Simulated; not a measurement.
# PH2Br: one candidate of a structure search, part 3 of 4

The task: take a trial cell of PH2Br to zero force and stress.

DFT PBE+D3(BJ), scalar-relativistic, plane waves, PAW. Earlier steps stand in the parts before.

### Step 5. Relaxation on the finer mesh

The end of the coarse run is made exact in the group found at a tolerance of 0.06 Å and reduced to its primitive cell.

input.yaml

```yaml
crystal:
  lattice:
    - [4.7831682203, 0.0, 0.0]
    - [-2.3915841102, 4.1423451894, 0.0]
    - [0.0, 0.0, 5.5115209537]
  atoms:
    - { symbol: H, position: [0.3333333333, 0.6666666667, 0.3186456775] }
    - { symbol: H, position: [0.6666666667, 0.3333333333, 0.8186456775] }
    - { symbol: H, position: [0.3333333333, 0.6666666667, 0.1813543225] }
    - { symbol: H, position: [0.6666666667, 0.3333333333, 0.6813543225] }
    - { symbol: P, position: [0.0, 0.0, 0.25] }
    - { symbol: P, position: [0.0, 0.0, 0.75] }
    - { symbol: Br, position: [0.3333333333, 0.6666666667, 0.75] }
    - { symbol: Br, position: [0.6666666667, 0.3333333333, 0.25] }
basis:
  ecutwfc: 420
kpoints:
  mp_grid: { grid: [12, 12, 8] }
hamiltonian:
  xc: pbe
  dispersion: d3bj
scf:
  occupations: { method: gaussian, width: 0.1 }
output:
  forces: true
  stress: true
  eigenvalues: true
  write_density: true
  write_potential: true
  elf: true
  volumetric_format: npy
relax:
  adjacent_minimum: "off"
  f_tol: 0.01
  max_steps: 80
  cell: { stress_tol: 0.05 }
```

Started as:

```
$ dft run input.yaml --threads 1 --pin off --max-ram 2560MiB --backend cpu --events-out ev --progress --plain --runs-dir out
```

Standard output:

```text
Warning: RAYON_NUM_THREADS=1 ignored (pool sized by the plan → 1); use --threads N
Engine: dft, aarch64-unknown-linux-gnu
Pseudopotentials: kind: paw
Pseudopotential: H, paw, valence charge 1, recommended cutoff 420 eV (normal), H.paw
Pseudopotential: P, paw, valence charge 5, recommended cutoff 420 eV (normal), P.paw
Pseudopotential: Br, paw, valence charge 7, recommended cutoff 420 eV (normal), Br.paw
Functional definition: PBE
  parameter kappa = 0.804
  parameter beta = 0.06672455060314922
  exchange = pbe_x(kappa = kappa, mu = beta*pi^2/3)
  correlation = pbe_c(beta = beta)
Crystal: 8 atoms, lattice volume = 109.203 Å³
Basis set: ecut = 420 eV, 2065 PW (Γ), exchange–correlation on 64×64×80 points (8 copies of the dense FFT grid, shifted against one another)
Bands: 22, of which v1, the nominal top of the filled ones, is band 14 counted from 1 (13 counted from 0)
Symmetry: 24 space group operations
Space group: P63/mmc (ITA 194), of the structure as read, at distance tolerance 4.8e-5 Å
k-points: 95 of 1152
Non-local potential: H, projectors of the file, l = 0: 2, l = 1: 1
Non-local potential: P, projectors of the file, l = 0: 2, l = 1: 2, l = 2: 2
Non-local potential: Br, projectors of the file, l = 0: 2, l = 1: 2, l = 2: 2
PAW form: soft (Blöchl's): semilocal exchange-correlation on the pseudo side does not see the compensation charge
PAW one-centre angular grid: H, 110 points (default); XC on 64 Gauss nodes
PAW one-centre angular grid: P, 110 points (default); XC on 64 Gauss nodes
PAW one-centre angular grid: Br, 110 points (default); XC on 64 Gauss nodes
Initial density: superposition of atomic densities (neutral atoms: chi_scale 0, normalization atom), corrected by the library's trained network
Initial wavefunctions: pseudopotential atomic-orbital guess
Functional: x = pbe(κ = 0.804, μ = 0.2195149727645171), c = pbe(β = 0.06672455060314922)
SCF iter   1: F=—  HF=-7138.628877 eV  |F-HF|=—  |Δ(HF+E_count)|=         —  Δρ=4.34e-3  dr2=4.81e-2  ethr=1.77e-3  ⟨swp⟩=7.8  Hψ=13051  notcnv=0  defer=29
preconditioner: auto → Kerker (q_TF=auto, 2.175 Å⁻¹)  [metal: Δε(μ)=0.011 eV  Ē_g=10.356 eV  σ=0.100 eV  W_gap=0.06  n_scr=20 (ndim 8)  ℏωp=18.8 eV  f_vac=0.000  D(μ)=5.44/eV (n_scr^D=52)]
SCF iter   2: F=—  HF=-7138.621466 eV  |F-HF|=—  |Δ(HF+E_count)|=   7.41e-3  Δρ=2.81e-3  dr2=2.26e-2  ethr=1.72e-4  ⟨swp⟩=1.9  Hψ=3506  notcnv=0  defer=32
SCF iter   3: F=—  HF=-7138.616154 eV  |F-HF|=—  |Δ(HF+E_count)|=   5.31e-3  Δρ=5.39e-4  dr2=2.96e-4  ethr=8.07e-5  ⟨swp⟩=2.2  Hψ=3036  notcnv=0  defer=32
SCF iter   4: F=—  HF=-7138.616176 eV  |F-HF|=—  |Δ(HF+E_count)|=   2.23e-5  Δρ=1.23e-4  dr2=5.03e-5  ethr=1.06e-6  ⟨swp⟩=2.3  Hψ=3275  notcnv=0  defer=32
SCF iter   5: F=—  HF=-7138.616165 eV  |F-HF|=—  |Δ(HF+E_count)|=   1.10e-5  Δρ=2.94e-5  dr2=8.55e-7  ethr=1.80e-7  ⟨swp⟩=2.4  Hψ=3217  notcnv=0  defer=32
SCF iter   6: F=-7138.616166 eV  HF=-7138.616166 eV  |F-HF|=2.39e-8  |Δ(HF+E_count)|=   5.42e-7  Δρ=4.92e-6  dr2=2.67e-8  ethr=3.57e-10  ⟨swp⟩=17.0  Hψ=20015  notcnv=0
SCF 1 converged in 6 iterations: F = -7138.616166 eV  dr2 = 2.67e-8
relax step   1: F+E_penalty+E_count = -7138.61616563 eV  Δ(F+E_penalty+E_count) = +0.000e0 eV  max|allowed force component| = 1.181e-2 eV/Å  Δτ_max = 0.0000 Å  P = +0.517 GPa  Ω = 109.203 Å³  (6 SCF iters, dr2 threshold 1.00e-7 eV, accepted)
Crystal: 8 atoms, lattice volume = 110.885 Å³
Basis set: ecut = 420 eV, 2149 PW (Γ), exchange–correlation on 64×64×80 points (8 copies of the dense FFT grid, shifted against one another)
Initial density: handed on by an earlier stage of this run
Initial wavefunctions: those handed on with the density
iter 1 solved again at ethr=2.71e-5 eV; its pass at ethr=3.10e-3 eV (dr2=7.58e-3 eV) is discarded
SCF iter   1: F=—  HF=-7138.628668 eV  |F-HF|=—  |Δ(HF+E_count)|=         —  Δρ=1.71e-3  dr2=7.64e-3  ethr=2.71e-5  ⟨swp⟩=2.1  Hψ=13732  notcnv=0
preconditioner: auto → Kerker (q_TF=auto, 2.169 Å⁻¹)  [metal: Δε(μ)=0.000 eV  Ē_g=10.332 eV  σ=0.100 eV  W_gap=0.00  n_scr=20 (ndim 8)  ℏωp=18.7 eV  f_vac=0.000  D(μ)=6.30/eV (n_scr^D=58)]
SCF iter   2: F=—  HF=-7138.627616 eV  |F-HF|=—  |Δ(HF+E_count)|=   1.05e-3  Δρ=1.05e-3  dr2=3.31e-3  ethr=2.71e-5  ⟨swp⟩=1.0  Hψ=2090  notcnv=0
SCF iter   3: F=—  HF=-7138.626917 eV  |F-HF|=—  |Δ(HF+E_count)|=   6.99e-4  Δρ=2.46e-4  dr2=5.48e-5  ethr=1.18e-5  ⟨swp⟩=2.6  Hψ=3165  notcnv=0
SCF iter   4: F=—  HF=-7138.626911 eV  |F-HF|=—  |Δ(HF+E_count)|=   5.35e-6  Δρ=8.07e-5  dr2=2.07e-5  ethr=1.96e-7  ⟨swp⟩=2.2  Hψ=3464  notcnv=0
iter 5 did not close the SCF: its close was put off for the readings that it lacked (scf_convergence_deferred on its scf_iter line)
SCF iter   5: F=-7138.626907 eV  HF=-7138.626907 eV  |F-HF|=9.40e-8  |Δ(HF+E_count)|=   4.32e-6  Δρ=1.43e-5  dr2=2.58e-7  ethr=7.41e-8  ⟨swp⟩=2.5  Hψ=3214  notcnv=0
SCF iter   6: F=-7138.626907 eV  HF=-7138.626907 eV  |F-HF|=5.01e-10  |Δ(HF+E_count)|=   1.35e-7  Δρ=3.07e-6  dr2=1.58e-8  ethr=9.21e-10  ⟨swp⟩=10.6  Hψ=18422  notcnv=0
SCF 2 converged in 6 iterations: F = -7138.626907 eV  dr2 = 1.58e-8
relax step   2: F+E_penalty+E_count = -7138.62690702 eV  Δ(F+E_penalty+E_count) = -1.074e-2 eV  max|allowed force component| = 2.465e-3 eV/Å  Δτ_max = 0.0032 Å  P = -0.096 GPa  Ω = 110.885 Å³  energy of the carried Pulay correction = -1.022e-3 eV  (6 SCF iters, dr2 threshold 8.00e-7 eV, accepted)
Crystal: 8 atoms, lattice volume = 110.296 Å³
Basis set: ecut = 420 eV, 2137 PW (Γ), exchange–correlation on 64×64×80 points (8 copies of the dense FFT grid, shifted against one another)
iter 1 solved again at ethr=3.68e-6 eV; its pass at ethr=3.10e-3 eV (dr2=1.03e-3 eV) is discarded
SCF iter   1: F=—  HF=-7138.628357 eV  |F-HF|=—  |Δ(HF+E_count)|=         —  Δρ=7.64e-4  dr2=7.14e-4  ethr=3.68e-6  ⟨swp⟩=3.2  Hψ=12911  notcnv=0
preconditioner: auto → Kerker (q_TF=auto, 2.171 Å⁻¹)  [metal: Δε(μ)=0.004 eV  Ē_g=10.337 eV  σ=0.100 eV  W_gap=0.02  n_scr=20 (ndim 8)  ℏωp=18.7 eV  f_vac=0.000  D(μ)=6.35/eV (n_scr^D=70)]
SCF iter   2: F=—  HF=-7138.628222 eV  |F-HF|=—  |Δ(HF+E_count)|=   1.35e-4  Δρ=4.53e-4  dr2=3.07e-4  ethr=2.55e-6  ⟨swp⟩=1.0  Hψ=2090  notcnv=0
SCF iter   3: F=—  HF=-7138.628119 eV  |F-HF|=—  |Δ(HF+E_count)|=   1.03e-4  Δρ=9.77e-5  dr2=7.51e-6  ethr=1.10e-6  ⟨swp⟩=2.1  Hψ=3050  notcnv=0
SCF iter   4: F=—  HF=-7138.628121 eV  |F-HF|=—  |Δ(HF+E_count)|=   1.85e-6  Δρ=1.98e-5  dr2=6.28e-7  ethr=2.68e-8  ⟨swp⟩=2.4  Hψ=3415  notcnv=0
iter 5 did not close the SCF: its close was put off for the readings that it lacked (scf_convergence_deferred on its scf_iter line)
SCF iter   5: F=-7138.628121 eV  HF=-7138.628121 eV  |F-HF|=1.71e-8  |Δ(HF+E_count)|=   1.14e-7  Δρ=4.66e-6  dr2=1.68e-8  ethr=2.24e-9  ⟨swp⟩=2.1  Hψ=3172  notcnv=0
SCF iter   6: F=-7138.628121 eV  HF=-7138.628121 eV  |F-HF|=3.13e-10  |Δ(HF+E_count)|=   1.94e-8  Δρ=5.43e-7  dr2=3.23e-10  ethr=6.00e-11  ⟨swp⟩=9.1  Hψ=16548  notcnv=0
SCF 3 converged in 6 iterations: F = -7138.628121 eV  dr2 = 3.23e-10
relax step   3: F+E_penalty+E_count = -7138.62812112 eV  Δ(F+E_penalty+E_count) = -1.214e-3 eV  max|allowed force component| = 1.038e-3 eV/Å  Δτ_max = 0.0027 Å  P = +0.098 GPa  Ω = 110.296 Å³  energy of the carried Pulay correction = -6.658e-4 eV  (6 SCF iters, dr2 threshold 3.72e-7 eV, accepted)
Crystal: 8 atoms, lattice volume = 110.573 Å³
iter 1 solved again at ethr=2.81e-7 eV; its pass at ethr=3.10e-3 eV (dr2=7.87e-5 eV) is discarded
SCF iter   1: F=—  HF=-7138.628064 eV  |F-HF|=—  |Δ(HF+E_count)|=         —  Δρ=1.80e-4  dr2=7.74e-5  ethr=2.81e-7  ⟨swp⟩=2.0  Hψ=11246  notcnv=0
preconditioner: auto → Kerker (q_TF=auto, 2.170 Å⁻¹)  [metal: Δε(μ)=0.002 eV  Ē_g=10.327 eV  σ=0.100 eV  W_gap=0.01  n_scr=20 (ndim 8)  ℏωp=18.7 eV  f_vac=0.000  D(μ)=6.33/eV (n_scr^D=70)]
SCF iter   2: F=—  HF=-7138.628051 eV  |F-HF|=—  |Δ(HF+E_count)|=   1.38e-5  Δρ=1.13e-4  dr2=3.29e-5  ethr=2.77e-7  ⟨swp⟩=1.0  Hψ=2090  notcnv=0
SCF iter   3: F=—  HF=-7138.628043 eV  |F-HF|=—  |Δ(HF+E_count)|=   7.30e-6  Δρ=2.95e-5  dr2=6.59e-7  ethr=1.17e-7  ⟨swp⟩=2.3  Hψ=3158  notcnv=0
SCF iter   4: F=—  HF=-7138.628041 eV  |F-HF|=—  |Δ(HF+E_count)|=   1.99e-6  Δρ=1.10e-5  dr2=2.78e-7  ethr=2.35e-9  ⟨swp⟩=2.0  Hψ=3364  notcnv=0
iter 5 did not close the SCF: its close was put off for the readings that it lacked (scf_convergence_deferred on its scf_iter line)
SCF iter   5: F=-7138.628041 eV  HF=-7138.628041 eV  |F-HF|=9.38e-9  |Δ(HF+E_count)|=   5.42e-8  Δρ=2.76e-6  dr2=1.62e-8  ethr=9.91e-10  ⟨swp⟩=2.2  Hψ=3112  notcnv=0
SCF iter   6: F=-7138.628041 eV  HF=-7138.628041 eV  |F-HF|=2.18e-11  |Δ(HF+E_count)|=   1.16e-9  Δρ=4.38e-7  dr2=3.37e-10  ethr=5.78e-11  ⟨swp⟩=7.8  Hψ=14873  notcnv=0
SCF 4 converged in 6 iterations: F = -7138.628041 eV  dr2 = 3.37e-10
relax step   4: F+E_penalty+E_count = -7138.62804123 eV  Δ(F+E_penalty+E_count) = +7.990e-5 eV  max|allowed force component| = 4.028e-4 eV/Å  Δτ_max = 0.0002 Å  P = +0.002 GPa  Ω = 110.573 Å³  energy of the carried Pulay correction = -8.333e-4 eV  (6 SCF iters, dr2 threshold 2.79e-8 eV, accepted)
Basis set: ecut = 420 eV, 2137 PW (Γ), exchange–correlation on 72×72×80 points (8 copies of the dense FFT grid, shifted against one another)
Initial wavefunctions: pseudopotential atomic-orbital guess (no wavefunctions were taken with the density)
iter 1 solved again at ethr=1.40e-7 eV; its pass at ethr=3.10e-3 eV (dr2=3.92e-5 eV) is discarded
SCF iter   1: F=—  HF=-7138.628885 eV  |F-HF|=—  |Δ(HF+E_count)|=         —  Δρ=1.44e-4  dr2=8.95e-7  ethr=1.40e-7  ⟨swp⟩=4.6  Hψ=20229  notcnv=0
preconditioner: auto → Kerker (q_TF=auto, 2.170 Å⁻¹)  [metal: Δε(μ)=0.003 eV  Ē_g=10.326 eV  σ=0.100 eV  W_gap=0.02  n_scr=20 (ndim 8)  ℏωp=18.7 eV  f_vac=0.000  D(μ)=6.33/eV (n_scr^D=70)]
SCF iter   2: F=—  HF=-7138.629057 eV  |F-HF|=—  |Δ(HF+E_count)|=   1.72e-4  Δρ=7.37e-5  dr2=2.45e-7  ethr=3.20e-9  ⟨swp⟩=2.1  Hψ=3391  notcnv=0
SCF iter   3: F=—  HF=-7138.629115 eV  |F-HF|=—  |Δ(HF+E_count)|=   5.77e-5  Δρ=1.41e-6  dr2=5.14e-10  ethr=8.75e-10  ⟨swp⟩=2.1  Hψ=3200  notcnv=0
SCF iter   4: F=—  HF=-7138.629115 eV  |F-HF|=—  |Δ(HF+E_count)|=   1.29e-8  Δρ=4.47e-7  dr2=1.06e-10  ethr=1.83e-12  ⟨swp⟩=2.9  Hψ=3956  notcnv=0
iter 5 did not close the SCF: its close was put off for the readings that it lacked (scf_convergence_deferred on its scf_iter line)
SCF iter   5: F=-7138.629115 eV  HF=-7138.629115 eV  |F-HF|=1.27e-11  |Δ(HF+E_count)|=  8.03e-10  Δρ=6.65e-8  dr2=3.22e-12  ethr=1.00e-12  ⟨swp⟩=2.7  Hψ=3363  notcnv=0
SCF iter   6: F=-7138.629115 eV  HF=-7138.629115 eV  |F-HF|=2.73e-12  |Δ(HF+E_count)|=  1.46e-11  Δρ=1.11e-8  dr2=1.72e-13  ethr=1.00e-12  ⟨swp⟩=6.2  Hψ=11573  notcnv=0
SCF 5 converged in 6 iterations: F = -7138.629115 eV  dr2 = 1.72e-13
relax step   5: F+E_penalty+E_count = -7138.62911486 eV  Δ(F+E_penalty+E_count) = -1.074e-3 eV  max|allowed force component| = 1.362e-3 eV/Å  Δτ_max = 0.0000 Å  P = +0.009 GPa  Ω = 110.573 Å³  stress off target by 2.04e-2 GPa  SCF on the basis re-selected at this cell (its energy is not comparable with the rows above)  (6 SCF iters)
basis re-selected at this cell: Δ(F+E_penalty+E_count) = -1.074e-3 eV, ΔP = +0.007 GPa vs the last step (what re-selecting the basis moved, of the pressure what is left beyond the Pulay correction that the steps carried, after the strain that the cell walked since its last selection, with what the two solves' SCF thresholds leave and, on support functions, any second-order correction that the steps lacked; it is no measure of the basis error at this ecutwfc). The dense FFT grid was sized anew with the basis: this SCF ran on 36×36×40 points, the steps before it on 32×32×40, so part of this shift can come from that change (see relax.cell in the input reference). This SCF's stress stands 2.04e-2 GPa from its target on what of the cell is left free (relax.cell.stress_tol is 5.00e-2 GPa) and its largest allowed force component is 1.36e-3 eV/Å (relax.f_tol is 1.00e-2 eV/Å): within both
SCF converged after 6 iterations
Free energy (F): -7138.629115 eV
Harris-Foulkes:  -7138.629115 eV  (|F-HF|=2.73e-12)
Internal energy: -7138.597472 eV  (E = F + TS)
E sigma→0 (E₀):  -7138.613293 eV
Entropy (-TS):   -0.031643 eV (-3.955 meV/atom)
Fermi energy:    5.046980 eV
--- Per-component energies (eV) ---
  E_band       = -34.493181
  E_kinetic    = 452.597900
  E_local      = -509.504193  (includes V_loc(G=0)·N_el)
  E_nonlocal   = 215.487588
  E_hartree    = 107.439191
  E_xc         = -680.900564
  E_vxc        = -366.293427  (∫ρ·V_xc dr)
  E_paw        = -5634.670495  (= ΣΔE_a)
  E_vpaw       = -41.654404  (= ΣTr[D̂ρ^β])
  E_aug_tail   = -0.005026  (compensation charges beyond the density's cutoff)
  E_ewald      = -1087.575554
  E_disp       = -1.466319  (pairwise vdW)
  E_smearing   = -0.031643  (= −TS)
  E_closure    = -0.000000  (closes the sum)
  Σ components = -7138.629115   (vs F -7138.629115, Δ=0.00e0)
--- Forces (eV/Å), atoms counted from 1 ---
  atom   1  H      0.00000000    -0.00000000    -0.00136184
  atom   2  H      0.00000000     0.00000000    -0.00136184
  atom   3  H     -0.00000000    -0.00000000     0.00136184
  atom   4  H      0.00000000     0.00000000     0.00136184
  atom   5  P     -0.00000000    -0.00000000     0.00000000
  atom   6  P      0.00000000     0.00000000     0.00000000
  atom   7  Br     0.00000000    -0.00000000     0.00000000
  atom   8  Br     0.00000000     0.00000000     0.00000000
  max |Σ_I F_I| component: 3.71e-17 eV/Å
--- Stress (GPa, compression-positive) ---
        0.020362       0.000000       0.000000
        0.000000       0.020362       0.000000
        0.000000       0.000000      -0.015044
  P = ⅓ Tr σ = 0.0086 GPa (0.086 kbar)
--- Band table (eV; the first three rows and the last of 95) ---
  k-point 0: bands = ["-11.0549", "-10.2953", "-5.3737", "-3.1567", "-0.6547", "-0.5124", "-0.3399", "0.5037", "0.5037", "0.7413", "0.7413", "2.5716", "2.6634", "4.7094", "4.7094", "5.2914", "5.2914", "9.8797", "10.9640", "10.9640", "12.9761", "12.9761"]
  k-point 1: bands = ["-11.0259", "-10.3231", "-5.3264", "-3.3822", "-0.6415", "-0.5620", "-0.2232", "0.5245", "0.5245", "0.7457", "0.7457", "2.7492", "2.9669", "4.6774", "4.6774", "5.1900", "5.1900", "9.1705", "11.2389", "11.2389", "13.0543", "13.0543"]
  k-point 2: bands = ["-10.9431", "-10.4032", "-5.1867", "-3.8289", "-0.9107", "-0.8658", "0.5800", "0.5800", "0.6243", "0.7525", "0.7525", "3.0911", "3.6955", "4.6059", "4.6059", "4.9575", "4.9575", "7.8148", "11.9840", "11.9840", "12.5766", "13.2307"]
  k-point 94: bands = ["-10.4129", "-10.4129", "-5.4042", "-5.4042", "-2.6619", "-2.6619", "1.3336", "1.3336", "2.5344", "2.5344", "3.2343", "3.2343", "4.1015", "4.1015", "4.8503", "4.8503", "7.1977", "7.1977", "9.8629", "9.8629", "13.6080", "13.6080"]
--- Relaxed structure (4 steps of the walk, 4 accepted, 1 SCFs on fresh bases) ---
  F+E_penalty+E_count = -7138.62911486 eV   max|allowed force component| = 1.362e-3 eV/Å   (the final SCF, on the basis selected at the relaxed cell)
  cell:  # Å, volume = 110.5726 Å³
    - [4.849505145058272, 2.926782500466228e-11, 0.0]
    - [-2.4247525725544827, 4.199794651389169, 0.0]
    - [0.0, 0.0, 5.429025724187564]
  atoms:
    - { symbol: H, position: [0.3333333333333333, 0.6666666666666665, 0.3196710939615696] }
    - { symbol: H, position: [0.6666666666666666, 0.33333333333333326, 0.8196710939615697] }
    - { symbol: H, position: [0.3333333333333333, 0.6666666666666665, 0.18032890603843033] }
    - { symbol: H, position: [0.6666666666666666, 0.33333333333333326, 0.6803289060384304] }
    - { symbol: P, position: [5.081171281226288e-33, 5.424266123632251e-34, 0.25] }
    - { symbol: P, position: [-5.8132954587576774e-33, -2.0147274170755245e-34, 0.75] }
    - { symbol: Br, position: [0.3333333333333333, 0.6666666666666665, 0.75] }
    - { symbol: Br, position: [0.6666666666666666, 0.33333333333333326, 0.25] }
```

Run time: 67 s. Hardware: 1 thread of Arm Neoverse V2, shared host; peak memory 0.49 GiB.

The steps of the relaxation:

| step | energy from step 1 (eV/cell) | largest force component (eV/Å) | pressure (GPa) | volume (Å³) |
| --- | --- | --- | --- | --- |
| 1 | 0.0000 | 0.0118 | 0.52 | 109.20 |
| 2 | -0.0107 | 0.0025 | -0.10 | 110.88 |
| 3 | -0.0120 | 0.0010 | 0.10 | 110.30 |
| 4 | -0.0119 | 0.0004 | 0.00 | 110.57 |
| 5 | -0.0129 | 0.0014 | 0.01 | 110.57 |

Step 1 is the start. Step 5 repeats the geometry before it on a plane-wave basis chosen anew for that cell, so its energy need not be comparable with the rows above.

|  | before | after | change |
| --- | --- | --- | --- |
| a (Å) | 4.783 | 4.850 | +1.4 % |
| b (Å) | 4.783 | 4.850 | +1.4 % |
| c (Å) | 5.512 | 5.429 | -1.5 % |
| volume (Å³/atom) | 13.65 | 13.82 | +1.3 % |
| shortest distance (Å) | 0.757 | 0.756 | 0.0 % |
| space group (0.01 Å) | P6_3/mmc | P6_3/mmc | same |

The run keeps the 24 symmetry operations of the start, so it could not have lowered the symmetry.

Density in a lattice plane of the grid's cell (edges 4.85 and 5.43 Å, at 0.333 of the third edge), which holds H and Br.

Ten even steps from ' ' (0.04 e/Å³) to '@' (1.80 e/Å³):
```
                                            
                          ....::..          
                        ..--++**--..        
      ......            ..==%%@@++::..      
    ........            ::==%%@@++::..      
      ......            ..==%%@@++::..      
                        ..--++**--..        
                          ....::..          
                                            
                                            
                        ..::::::::..        
                      ..--==++++==--::..    
                    ..--++********++--::..  
                  ..::==++++----==++++--..  
                  ..::==++--..  ::++++--..  
                  ..::==++++----==++++--..  
                    ..--++********++--::..  
                      ..--==++++==--::..    
                        ..::::::::..        
                                            
```
Columns run along the first of these edges and rows up along the second, over one cell in 22 and 20 even steps from the bottom left corner. Atoms in the plane (fractional): H at (0.67, 0.82), H at (0.67, 0.68), Br at (0.67, 0.25).

ELF in the same plane.

Ten even steps from ' ' (0.01) to '@' (1.00):
```
                        ....::::....        
  ............        ..--**##%%##==::      
....::::::::::..      --%%@@@@@@@@%%++..    
..::--------::..    ..++@@@@@@@@@@@@**::    
..::--====----::..  ..++@@@@@@@@@@@@##::    
..::--------::..    ..++@@@@@@@@@@@@**::    
....::::::::::..      --%%@@@@@@@@%%++..    
  ............        ..--**##%%##==::      
                        ....::::....        
                      ..::--------::....    
                  ..--++**##%%%%####++--..  
                ..::++##%%%%@@@@@@%%%%**--..
..............  ..==**%%%%##****##%%%%##++::
................::==##%%**--    ::++%%##++--
......::::......::++##%%++..      --####**--
................::==##%%**--    ::++%%##++--
..............  ..==**%%%%##****##%%%%##++::
                ..::++##%%%%@@@@@@%%%%**--..
                  ..--++**##%%%%####++--..  
                      ..::--------::....    
```
Columns run along the first of these edges and rows up along the second, over one cell in 22 and 20 even steps from the bottom left corner. Atoms in the plane (fractional): H at (0.67, 0.82), H at (0.67, 0.68), Br at (0.67, 0.25).

Both are smooth fields of the valence electrons: close to the nuclei they are not physical.

The highest ELF values outside the cores: 1.00 at H; 0.91 on the Br–H line, 0.8 Å from Br; 0.89 in the shell around P, 0.8 Å from P.

(Part 3 of 4 ends here.)
